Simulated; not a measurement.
# BFH2O2: molecular dynamics, part 2 of 2

The plan is to follow the molecule's vibrations and see whether its bonds hold. The start is relaxed first. Runs: 250 steps of 0.5 fs under a Nosé-Hoover thermostat at 1000 K; 250 steps of 0.5 fs at constant energy, with velocities drawn for 1500 K. SMILES of the start: OB(O)F.

RKS BHLYP-D4/def2-SVP. The steps go on from the part before.

## (7) Frames from the trajectory

Extended XYZ, with forces in eV/Å:

```xyz
6
time_fs=15.5 T=407 dE=0.3100
B     0.057   -0.159    0.094   -2.875   -1.733   -2.643
F    -0.164    0.146    1.335   -0.421    0.401    0.698
O     1.273   -0.282   -0.359    2.327    0.348   -0.678
H     1.387   -0.376   -1.312   -0.358   -0.108    0.674
O    -0.960   -0.550   -0.837    1.264    1.179    1.691
H    -1.854   -0.272   -0.655    0.064   -0.087    0.259
6
time_fs=31.0 T=671 dE=0.1815
B     0.025   -0.268    0.049    1.086    1.752    1.939
F    -0.180    0.158    1.324   -0.102   -0.731   -1.161
O     1.317   -0.253   -0.361   -0.666   -0.880   -1.138
H     1.342   -0.556   -1.290    0.228    0.416    1.044
O    -0.959   -0.496   -0.796   -0.673   -0.663   -1.215
H    -1.892   -0.462   -0.622    0.128    0.106    0.531
6
time_fs=47.0 T=729 dE=0.1718
B     0.045   -0.195   -0.005    2.232    0.405    2.361
F    -0.222    0.129    1.289    0.376   -0.090   -0.920
O     1.358   -0.269   -0.352   -0.840   -0.378   -1.195
H     1.466   -0.632   -1.253   -0.062    0.521    1.086
O    -0.982   -0.485   -0.759   -1.502   -0.489   -0.761
H    -1.731   -0.532   -0.158   -0.203    0.031   -0.572
6
time_fs=62.5 T=428 dE=0.3480
B     0.089   -0.154    0.066   -1.641   -2.300   -4.328
F    -0.219    0.122    1.258    0.117    1.127    3.176
O     1.368   -0.279   -0.357   -0.230    0.269   -0.244
H     1.581   -0.518   -1.273   -0.707    0.227    0.920
O    -1.022   -0.507   -0.750    2.036    0.553    0.231
H    -1.897   -0.448   -0.368    0.425    0.125    0.245
6
time_fs=78.0 T=707 dE=0.2422
B     0.060   -0.303    0.050   -2.453    1.890    1.506
F    -0.174    0.166    1.320   -0.133   -1.075   -1.422
O     1.288   -0.251   -0.346    2.436   -0.539   -1.158
H     1.361   -0.410   -1.289    0.170   -0.024    0.241
O    -0.970   -0.508   -0.821   -0.003    0.028    1.182
H    -1.778   -0.225   -0.385   -0.017   -0.280   -0.349
6
time_fs=94.0 T=517 dE=0.3871
B    -0.004   -0.204    0.015    3.083    1.083    4.507
F    -0.164    0.148    1.354   -0.277   -0.519   -2.337
O     1.303   -0.274   -0.365   -0.930    0.096   -0.200
H     1.315   -0.480   -1.298    0.350   -0.056   -0.021
O    -0.944   -0.512   -0.794   -2.219   -0.760   -2.582
H    -1.887   -0.448   -0.762   -0.006    0.156    0.632
6
time_fs=109.5 T=543 dE=0.4252
B     0.046   -0.117    0.083    0.944   -2.743   -4.830
F    -0.195    0.123    1.309   -0.468    0.898    1.920
O     1.321   -0.282   -0.377   -0.530    1.180    1.974
H     1.393   -0.679   -1.220   -0.162   -0.344   -1.050
O    -0.975   -0.516   -0.817    0.911    1.268    2.862
H    -1.701   -0.519   -0.185   -0.695   -0.259   -0.875
6
time_fs=125.0 T=752 dE=0.3883
B     0.105   -0.284    0.066   -2.589    0.996   -1.616
F    -0.226    0.136    1.255    0.881   -0.001    1.638
O     1.368   -0.246   -0.377   -0.467    0.207    1.843
H     1.565   -0.622   -1.201    0.074   -0.579   -1.482
O    -1.023   -0.449   -0.729    1.626   -0.892   -0.846
H    -1.891   -0.655   -0.390    0.476    0.270    0.463
```

On run 1: Against a set 1000 K the second half averages 658 K with a spread of 198 K; 53 meV/atom has gone into potential energy, and a thermostat that acts over some 100 fs has not made it up in 125 fs. The conserved energy strays from its start by at most 0.40 meV/atom, 0.8 % of the mean kinetic energy, so a step of 0.5 fs is short enough over this time. The bonding pattern survives the run.

## (8) Run 2

250 steps of 0.5 fs at constant energy, with velocities drawn for 1500 K, from the relaxed start.

input.yaml reads:

```yaml
crystal:
  periodic: [false, false, false]
  atoms:
    - { symbol: B, position_ang: [0.048706, -0.211658, 0.04677] }
    - { symbol: F, position_ang: [-0.197917, 0.141833, 1.299803] }
    - { symbol: O, position_ang: [1.325979, -0.266832, -0.357263] }
    - { symbol: H, position_ang: [1.4169, -0.52872, -1.269937] }
    - { symbol: O, position_ang: [-0.971741, -0.504656, -0.785752] }
    - { symbol: H, position_ang: [-1.831828, -0.428567, -0.380022] }
basis:
  gaussian: { orbitals: def2-SVP }
hamiltonian:
  xc: { name: BHLYP }
  dispersion: d4
md:
  timestep: 0.5
  n_steps: 250
  ensemble: nve
  temperature: 1500.0
  initial_velocities: maxwell_boltzmann
  seed: 476602
```

On the command line:

```bash
> dft run input.yaml --threads 1 --pin off --max-ram 2048MiB --backend cpu --events-out ev --progress --plain --runs-dir out
```

The log of the run, cut to the lines that bear on the results:

```text
Warning: RAYON_NUM_THREADS=1 ignored (pool sized by the plan → 1); use --threads N
[...]
Functional definition: BHLYP
[...]
693 factors; integrals over basis functions are off by at most 3.6e-4 eV
[...]
mean field -7515.47863762 eV, -276.1887457582 hartree, gradient 1.8e-5 eV, S^2 0.000000; 0 other end points of the search recorded, 0 dependent functions left out
[...]
reference -7515.47875244 eV, -276.1887499778 hartree; 16, 16 occupied and 50, 50 virtual orbitals, 693 factors
md step     0: t =     0.00 fs  T =  1500.0 K  F+E_penalty+E_count = -7515.55269556 eV  E_kin = 0.775560 eV  conserved = -7514.77713557 eV  (23 SCF iters)
[...]
md step    18: t =     9.00 fs  T =   742.0 K  F+E_penalty+E_count = -7515.15946619 eV  E_kin = 0.383642 eV  conserved = -7514.77582431 eV  (24 SCF iters, 3 dispersion substeps)
[...]
md step    36: t =    18.00 fs  T =   279.2 K  F+E_penalty+E_count = -7514.91843306 eV  E_kin = 0.144370 eV  conserved = -7514.77406349 eV  (25 SCF iters, 3 dispersion substeps)
[...]
md step    54: t =    27.00 fs  T =   321.0 K  F+E_penalty+E_count = -7514.94008296 eV  E_kin = 0.165946 eV  conserved = -7514.77413676 eV  (25 SCF iters, 3 dispersion substeps)
[...]
md step    71: t =    35.50 fs  T =   765.8 K  F+E_penalty+E_count = -7515.17090467 eV  E_kin = 0.395941 eV  conserved = -7514.77496349 eV  (25 SCF iters, 3 dispersion substeps)
md step    72: t =    36.00 fs  T =   791.9 K  F+E_penalty+E_count = -7515.18535824 eV  E_kin = 0.409424 eV  conserved = -7514.77593424 eV  (25 SCF iters, 3 dispersion substeps)
```

## (9) The log goes on: dynamics from the start

The log, continued, cut to the lines that bear on the results:

```text
md step    73: t =    36.50 fs  T =   804.2 K  F+E_penalty+E_count = -7515.19210744 eV  E_kin = 0.415791 eV  conserved = -7514.77631663 eV  (25 SCF iters, 3 dispersion substeps)
[...]
md step    95: t =    47.50 fs  T =   813.0 K  F+E_penalty+E_count = -7515.19485803 eV  E_kin = 0.420363 eV  conserved = -7514.77449482 eV  (24 SCF iters, 3 dispersion substeps)
[...]
md step   117: t =    58.50 fs  T =   455.9 K  F+E_penalty+E_count = -7515.01180528 eV  E_kin = 0.235733 eV  conserved = -7514.77607237 eV  (24 SCF iters, 3 dispersion substeps)
[...]
md step   139: t =    69.50 fs  T =   729.7 K  F+E_penalty+E_count = -7515.15363754 eV  E_kin = 0.377307 eV  conserved = -7514.77633023 eV  (24 SCF iters, 3 dispersion substeps)
[...]
md step   161: t =    80.50 fs  T =   722.0 K  F+E_penalty+E_count = -7515.14754256 eV  E_kin = 0.373323 eV  conserved = -7514.77421921 eV  (24 SCF iters, 3 dispersion substeps)
md step   162: t =    81.00 fs  T =   734.7 K  F+E_penalty+E_count = -7515.15433414 eV  E_kin = 0.379888 eV  conserved = -7514.77444664 eV  (26 SCF iters, 3 dispersion substeps)
md step   163: t =    81.50 fs  T =   776.2 K  F+E_penalty+E_count = -7515.17627470 eV  E_kin = 0.401307 eV  conserved = -7514.77496766 eV  (24 SCF iters, 3 dispersion substeps)
```

## (10) The log goes on: dynamics from the start

The log, continued, cut to the lines that bear on the results:

```text
md step   164: t =    82.00 fs  T =   830.4 K  F+E_penalty+E_count = -7515.20498175 eV  E_kin = 0.429346 eV  conserved = -7514.77563604 eV  (25 SCF iters, 3 dispersion substeps)
[...]
md step   183: t =    91.50 fs  T =   651.2 K  F+E_penalty+E_count = -7515.11294808 eV  E_kin = 0.336718 eV  conserved = -7514.77622981 eV  (24 SCF iters, 3 dispersion substeps)
[...]
md step   202: t =   101.00 fs  T =   414.6 K  F+E_penalty+E_count = -7514.98826357 eV  E_kin = 0.214340 eV  conserved = -7514.77392360 eV  (25 SCF iters, 3 dispersion substeps)
[...]
md step   221: t =   110.50 fs  T =   637.4 K  F+E_penalty+E_count = -7515.10538740 eV  E_kin = 0.329577 eV  conserved = -7514.77581063 eV  (24 SCF iters, 3 dispersion substeps)
[...]
md step   249: t =   124.50 fs  T =   808.2 K  F+E_penalty+E_count = -7515.19378539 eV  E_kin = 0.417869 eV  conserved = -7514.77591681 eV  (24 SCF iters, 3 dispersion substeps)
[...]
md step   250: t =   125.00 fs  T =   814.4 K  F+E_penalty+E_count = -7515.19648621 eV  E_kin = 0.421091 eV  conserved = -7514.77539524 eV  (24 SCF iters, 3 dispersion substeps)
Total energy: -7515.19660292 eV, -276.1783811740 hartree
Atom 0 at     0.053644    -0.213396     0.052498 Å, force    -3.714186     0.558336     1.936704 eV/Å
Atom 1 at    -0.143260     0.157352     1.339510 Å, force    -0.237353    -0.331177    -1.130774 eV/Å
Atom 2 at     1.274502    -0.262047    -0.361987 Å, force     2.067351    -0.139861    -0.405685 eV/Å
Atom 3 at     1.223402    -0.588157    -1.241911 Å, force     0.573774    -0.266288    -1.099363 eV/Å
Atom 4 at    -0.971609    -0.519517    -0.808470 Å, force     1.923092    -0.063327    -0.128701 eV/Å
Atom 5 at    -1.906503    -0.483064    -0.782302 Å, force    -0.612677     0.242316     0.827819 eV/Å
Dipole moment:    -0.331899    -0.144316    -0.449783 e Å
```

It took 7 min on 1 thread of Intel Xeon Platinum 8488C (Sapphire Rapids), shared host; peak memory 0.14 GiB.

## (11) What the atoms did

The trajectory, every 18 steps (energies from step 0):

```tsv
time (fs)	T (K)	potential energy change (meV/atom)	total energy change (meV/atom)
0.0	1500	0.0	0.00
9.0	742	65.5	0.22
18.0	279	105.7	0.51
27.0	321	102.1	0.50
36.0	792	61.2	0.20
45.0	1117	33.1	0.10
54.0	735	66.1	0.17
63.0	487	87.7	0.35
72.0	735	66.4	0.47
81.0	735	66.4	0.45
90.0	599	78.0	0.35
99.0	693	69.6	0.10
108.0	743	65.3	0.12
117.0	802	60.5	0.36
125.0	814	59.4	0.29
```

time (fs), T (K) and a bar:
```
      0.0       1500 ##############################
      5.5        690 #########
     11.0        700 ##########
     16.5        391 ##
     21.5        405 ##
     27.0        321 
     32.5        919 ###############
     38.0        732 ##########
     43.5       1106 ####################
     49.0        860 ##############
     54.5        673 #########
     60.0        325 
     65.0        623 ########
     70.5        741 ###########
     76.0        980 #################
     81.5        776 ############
     87.0        844 #############
     92.5        600 #######
     98.0        689 #########
    103.5        547 ######
    108.5        686 #########
    114.0        579 #######
    119.5        901 ###############
    125.0        814 #############
```

Maxima of the velocity power spectrum (cm⁻¹, relative height; resolution about 530 cm⁻¹): 470 (100), 930 (55), 1530 (42), 4000 (13).

## (12) Frames from the trajectory

Positions (Å) and forces (eV/Å):

```xyz
6
time_fs=15.5 T=382 dE=0.5799
B     0.133   -0.209    0.019   -4.292   -0.250   -0.327
F    -0.253    0.108    1.264    1.271    0.289    0.171
O     1.394   -0.222   -0.396    0.741   -1.549   -0.337
H     1.706   -1.068   -0.787   -0.566    1.427    0.283
O    -1.050   -0.482   -0.729    2.344    0.198    0.432
H    -1.828   -0.343   -0.179    0.503   -0.116   -0.221
6
time_fs=31.0 T=719 dE=0.4060
B     0.046   -0.207   -0.004    1.369    0.428    1.964
F    -0.205    0.111    1.270    0.066    0.274    0.165
O     1.338   -0.224   -0.374    1.082   -2.141   -0.953
H     1.675   -1.081   -0.763   -0.925    2.094    0.569
O    -0.991   -0.477   -0.741   -2.078   -0.655   -1.331
H    -1.812   -0.452   -0.233    0.487    0.001   -0.415
6
time_fs=47.0 T=841 dE=0.3431
B    -0.024   -0.204    0.065    3.265   -0.042   -0.222
F    -0.145    0.160    1.349   -0.893   -0.377   -1.104
O     1.326   -0.273   -0.350   -2.675   -0.478   -2.334
H     1.294   -0.505   -1.340    0.361    0.574    2.664
O    -0.973   -0.519   -0.849   -0.907    0.194    1.251
H    -1.889   -0.559   -0.526    0.850    0.129   -0.255
6
time_fs=62.5 T=496 dE=0.5204
B     0.041   -0.230    0.113   -1.892   -0.124   -2.248
F    -0.166    0.173    1.321   -0.532    0.066    1.465
O     1.241   -0.313   -0.388    3.483    0.852   -0.811
H     1.415    0.104   -1.250   -0.499   -0.922    0.913
O    -0.918   -0.523   -0.807   -1.304    0.059    0.233
H    -1.870   -0.442   -0.686    0.743    0.069    0.448
6
time_fs=78.0 T=984 dE=0.2672
B     0.110   -0.224    0.017   -3.175    0.169    1.785
F    -0.238    0.154    1.315    1.184   -0.607   -2.014
O     1.369   -0.286   -0.383   -0.052    0.285   -0.281
H     1.373   -0.271   -1.339    0.356   -0.257   -0.078
O    -1.010   -0.519   -0.762    1.749    0.586    0.770
H    -1.780   -0.262   -0.254   -0.062   -0.176   -0.182
6
time_fs=94.0 T=670 dE=0.4310
B     0.040   -0.202    0.002    3.578    0.068    0.502
F    -0.221    0.107    1.234    0.322    0.845    2.100
O     1.386   -0.240   -0.370   -2.421    1.093    1.575
H     1.616   -0.913   -0.961    0.309   -1.092   -1.416
O    -1.012   -0.472   -0.695   -1.620   -0.959   -2.860
H    -1.818   -0.449   -0.194   -0.168    0.046    0.100
6
time_fs=109.5 T=599 dE=0.4687
B     0.004   -0.208    0.051    2.501   -0.450   -2.098
F    -0.154    0.132    1.308   -0.794    0.141    0.197
O     1.330   -0.237   -0.378   -2.495    2.302    2.228
H     1.692   -0.953   -0.805    0.700   -2.136   -1.659
O    -1.018   -0.491   -0.814    0.873    0.173    1.587
H    -1.788   -0.550   -0.259   -0.785   -0.030   -0.256
6
time_fs=125.0 T=814 dE=0.3562
B     0.054   -0.213    0.052   -3.714    0.558    1.937
F    -0.143    0.157    1.339   -0.237   -0.331   -1.131
O     1.274   -0.262   -0.362    2.067   -0.140   -0.406
H     1.223   -0.588   -1.242    0.574   -0.266   -1.099
O    -0.972   -0.519   -0.808    1.923   -0.063   -0.129
H    -1.907   -0.483   -0.782   -0.613    0.242    0.828
```

On run 2: The temperature starts at 1500 K and averages 720 K in the second half, where it ranges from 383 to 1043 K. About half is expected from a start at a minimum: kinetic energy passes into potential energy until both shares match. The total energy strays from its start by at most 0.58 meV/atom, 1.0 % of the mean kinetic energy, so a step of 0.5 fs is short enough over this time. The bonding pattern survives the run.

## (13) Summary of results

This closing draws on all 2 parts.

| quantity | value |
| --- | --- |
| relaxation of the start | 8 moves, 1.069 eV lower |
| run 1: length | 250 steps of 0.5 fs |
| run 1: temperature, first and last step | 1000 and 752 K |
| run 1: temperature, second half | mean 658 K, from 329 to 1145 K |
| run 1: potential energy, second half | +53 meV/atom from this run's first step |
| run 1: largest change of the conserved energy | 0.40 meV/atom |
| run 1: bonds formed or broken | 0 |
| run 2: length | 250 steps of 0.5 fs |
| run 2: temperature, first and last step | 1500 and 814 K |
| run 2: temperature, second half | mean 720 K, from 383 to 1043 K |
| run 2: potential energy, second half | +68 meV/atom from this run's first step |
| run 2: largest change of the total energy | 0.58 meV/atom |
| run 2: bonds formed or broken | 0 |

Mean temperatures of the second halves: 658 K, 720 K. No bond formed or broke in any run. 125 fs on 6 atoms is far too short and small for converged averages. The nuclei move classically, without zero-point motion, which matters most for hydrogen.
